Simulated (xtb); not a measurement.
# doublet GaSiNH8S+: levels of theory compared

Wanted: a comparison of 3 runs (GFN2-xTB, GFN0-xTB, GFN1-xTB) of doublet GaSiNH8S+. 

The results are computed with xtb 6.7.1.

17 further runs of the same task are left out: 17 set aside as unsound or not needed.

## Step 1: The system as given

GaSiNH8S+: 12 atoms, total charge +1, spin state doublet. SMILES of the parent species: `[NH3+][GaH2-][S][SiH3]`. Geometry: a GFN2-xTB relaxation, a rough one for these elements and not checked as a minimum. This is one conformer, not always the lowest. That shape belongs to the parent species and isn't relaxed for this state.

Bond lengths: N1–Ga2 2.169 Å, Ga2–S3 2.225 Å, S3–Si4 2.142 Å, N1–H5 1.022 Å, N1–H6 1.022 Å, N1–H7 1.019 Å, Ga2–H8 1.553 Å, Ga2–H9 1.553 Å, Si4–H10 1.455 Å, Si4–H11 1.465 Å, Si4–H12 1.469 Å. Some angles: N1–Ga2–S3 96.3°, Ga2–S3–Si4 92.6°, N1–Ga2–H8 99.6°, N1–Ga2–H9 101.0°, S3–Ga2–H8 118.5°, S3–Ga2–H9 119.0°, Ga2–N1–H5 107.4°, Ga2–N1–H6 109.0°, Ga2–N1–H7 116.3°, S3–Si4–H10 102.3°.

## Step 2: Energy and forces at GFN2-xTB (run 1)

Input file .CHRG:

```
1
```

Input file .UHF:

```
1
```

Input file start.xyz:

```xyz
12

N     -2.33847     0.43018     0.55946
Ga    -0.47345    -0.59406     0.13607
S      0.77344     1.23934    -0.05020
Si     2.50871     0.11858    -0.61716
H     -2.18606     1.01289     1.38506
H     -2.55513     1.05971    -0.21539
H     -3.15024    -0.16248     0.72970
H     -0.34691    -1.44809     1.42742
H     -0.85274    -1.37970    -1.14856
H      3.56168     1.12042    -0.54836
H      2.32275    -0.40346    -1.97381
H      2.73642    -0.99333     0.31577
```

Started as:

```bash
$ xtb start.xyz --json --gfn 2 --grad > start.out 2> xtb.err
```

The log of the run:

```text
* xtb version 6.7.1
[...]
          :  # basis functions                  42          :
[...]
          :  # electrons                        25          :
[...]
          :  Hamiltonian                  GFN2-xTB          :
[...]
          :  net charge                          1          :
          :  unpaired electrons                  1          :
[...]
   *** convergence criteria satisfied after 18 iterations ***
[...]
         ::                     SUMMARY                     ::
         :::::::::::::::::::::::::::::::::::::::::::::::::::::
         :: total energy             -12.755745218522 Eh    ::
         :: gradient norm              0.038724774218 Eh/a0 ::
         :: HOMO-LUMO gap              5.231504880308 eV    ::
         ::.................................................::
         :: SCC energy               -12.857862698991 Eh    ::
         :: -> isotropic ES            0.121062284290 Eh    ::
         :: -> anisotropic ES         -0.005054407279 Eh    ::
         :: -> anisotropic XC          0.002151962431 Eh    ::
         :: -> dispersion             -0.007076977113 Eh    ::
         :: repulsion energy           0.102117480469 Eh    ::
         :: add. restraining           0.000000000000 Eh    ::
         :: total charge               1.000000000000 e     ::
         :::::::::::::::::::::::::::::::::::::::::::::::::::::
[...]
        13        1.0895           -0.5764811             -15.6868 (HOMO)
        14                         -0.3842268             -10.4553 (LUMO)
[...]
          | TOTAL ENERGY              -12.755745218522 Eh   |
          | GRADIENT NORM               0.038724774218 Eh/α |
          | HOMO-LUMO GAP               5.231504880308 eV   |
           -------------------------------------------------
[...]
```

Standard error:

```text
normal termination of xtb
```

Run time: 0.03 s. Hardware: 1 thread of Arm Neoverse V1, shared host.

## Step 3: Energy and forces at GFN0-xTB (run 2)

Input file mol.coord:

```
$coord
     -4.419067850654      0.812922384292      1.057226177683  n
     -0.894690833704     -1.122610701595      0.257135033778  ga
      1.461589773831      2.342013175294     -0.094864251456  s
      4.740774826110      0.224083723858     -1.166263375074  si
     -4.131054691999      1.914084694372      2.617384066174  h
     -4.828495912815      2.002561671527     -0.407028109983  h
     -5.953090826841     -0.307042700729      1.378933153139  h
     -0.655564889894     -2.736493503809      2.697432864813  h
     -1.611445055513     -2.607255134146     -2.170463837700  h
      6.730599743557      2.117286944553     -1.036250217700  h
      4.389361355975     -0.762428902242     -3.729960322048  h
      5.171084361948     -1.877121651375      0.596718818373  h
$end
```

Started as:

```bash
$ xtb mol.coord --grad --json --chrg 1 -u 1 --gfn0 | tee run.log
```

The log of the run:

```text
* xtb version 6.7.1
[...]
          :  # basis functions                  50          :
[...]
          :  # electrons                        25          :
[...]
 Zeroth order Hamiltonian       ...        0 min,  0.000 sec ( 12.641%)
[...]
         ::                     SUMMARY                     ::
         :::::::::::::::::::::::::::::::::::::::::::::::::::::
         :: total energy             -12.090622940247 Eh    ::
         :: gradient norm              0.025906999211 Eh/a0 ::
         :: HOMO-LUMO gap              5.014486330896 eV    ::
         ::.................................................::
         :: H0 energy                -13.406260384209 Eh    ::
         :: repulsion energy           0.110112637350 Eh    ::
         :: electrostat energy         1.208355430654 Eh    ::
         :: -> Gsolv                   0.000000000000 Eh    ::
         ::    -> Gsasa                0.000000000000 Eh    ::
         ::    -> Gshift               0.000000000000 Eh    ::
         :: dispersion energy         -0.002830624043 Eh    ::
         :: short-range corr.          0.000000000000 Eh    ::
         :: add. restraining           0.000000000000 Eh    ::
         :: total charge               1.000000000000 e     ::
         :::::::::::::::::::::::::::::::::::::::::::::::::::::
[...]
        13        1.0221           -0.4240577             -11.5392 (HOMO)
        14                         -0.2397787              -6.5247 (LUMO)
[...]
          | TOTAL ENERGY              -12.090622940247 Eh   |
          | GRADIENT NORM               0.025906999211 Eh/α |
          | HOMO-LUMO GAP               5.014486330896 eV   |
           -------------------------------------------------
[...]
```

Standard error:

```text
normal termination of xtb
```

Wall time 0.026 s (1 thread of Arm Neoverse V1, shared host).

## Step 4: Energy and gradient at GFN1-xTB (run 3)

Input file in.coord:

```
$coord angs
    -2.3384700     0.4301800     0.5594600  N
    -0.4734500    -0.5940600     0.1360700  Ga
     0.7734400     1.2393400    -0.0502000  S
     2.5087100     0.1185800    -0.6171600  Si
    -2.1860600     1.0128900     1.3850600  H
    -2.5551300     1.0597100    -0.2153900  H
    -3.1502400    -0.1624800     0.7297000  H
    -0.3469100    -1.4480900     1.4274200  H
    -0.8527400    -1.3797000    -1.1485600  H
     3.5616800     1.1204200    -0.5483600  H
     2.3227500    -0.4034600    -1.9738100  H
     2.7364200    -0.9933300     0.3157700  H
$end
```

Started as:

```bash
$ xtb --chrg 1 -u 1 --gfn 1 --grad --parallel 1 -- in.coord | tee in.out
```

The log of the run:

```text
* xtb version 6.7.1
[...]
          :  # basis functions                  50          :
[...]
          :  # electrons                        25          :
[...]
          :  Hamiltonian                  GFN1-xTB          :
[...]
          :  net charge                          1          :
          :  unpaired electrons                  1          :
[...]
   *** convergence criteria satisfied after 15 iterations ***
[...]
         ::                     SUMMARY                     ::
         :::::::::::::::::::::::::::::::::::::::::::::::::::::
         :: total energy             -14.017631040072 Eh    ::
         :: gradient norm              0.029195487527 Eh/a0 ::
         :: HOMO-LUMO gap              6.224137906123 eV    ::
         ::.................................................::
         :: SCC energy               -14.121129796240 Eh    ::
         :: -> electrostatic           0.093916672370 Eh    ::
         :: repulsion energy           0.107923391443 Eh    ::
         :: dispersion energy         -0.004424635274 Eh    ::
         :: halogen bond corr.         0.000000000000 Eh    ::
         :: add. restraining           0.000000000000 Eh    ::
         :: total charge               1.000000000004 e     ::
         :::::::::::::::::::::::::::::::::::::::::::::::::::::
[...]
        13        1.0253           -0.6020405             -16.3824 (HOMO)
        14                         -0.3733077             -10.1582 (LUMO)
[...]
          | TOTAL ENERGY              -14.017631040072 Eh   |
          | GRADIENT NORM               0.029195487527 Eh/α |
          | HOMO-LUMO GAP               6.224137906123 eV   |
           -------------------------------------------------
[...]
```

Standard error:

```text
normal termination of xtb
```

Run time: 0.034 s. Hardware: 1 thread of Arm Neoverse V1, shared host.

## Step 5: All runs side by side

| run | level | energy (Eh) | HOMO energy (eV) | LUMO energy (eV) | dispersion energy (kJ/mol) | wall time |
| --- | --- | --- | --- | --- | --- | --- |
| 1 | GFN2-xTB | -12.755745 | -15.69 | -10.46 | -18.58 | 0.03 s |
| 2 | GFN0-xTB | -12.090623 | -11.54 | -6.52 | -7.43 | 0.026 s |
| 3 | GFN1-xTB | -14.017631 | -16.38 | -10.16 | -11.62 | 0.034 s |

## Step 6: What came out

| quantity | value |
| --- | --- |
| run 3: total energy | -14.01763 Eh |
| run 3: HOMO energy (partly filled) | -16.38 eV |
| run 3: LUMO energy | -10.16 eV |
| run 3: dispersion energy | -11.62 kJ/mol |
| run 3: largest force on an atom | 0.940 eV/Å |

In words: Force-field and semi-empirical energies have zeros of their own, so their totals don't compare. All runs together took 0.09 s, the longest 0.034 s.
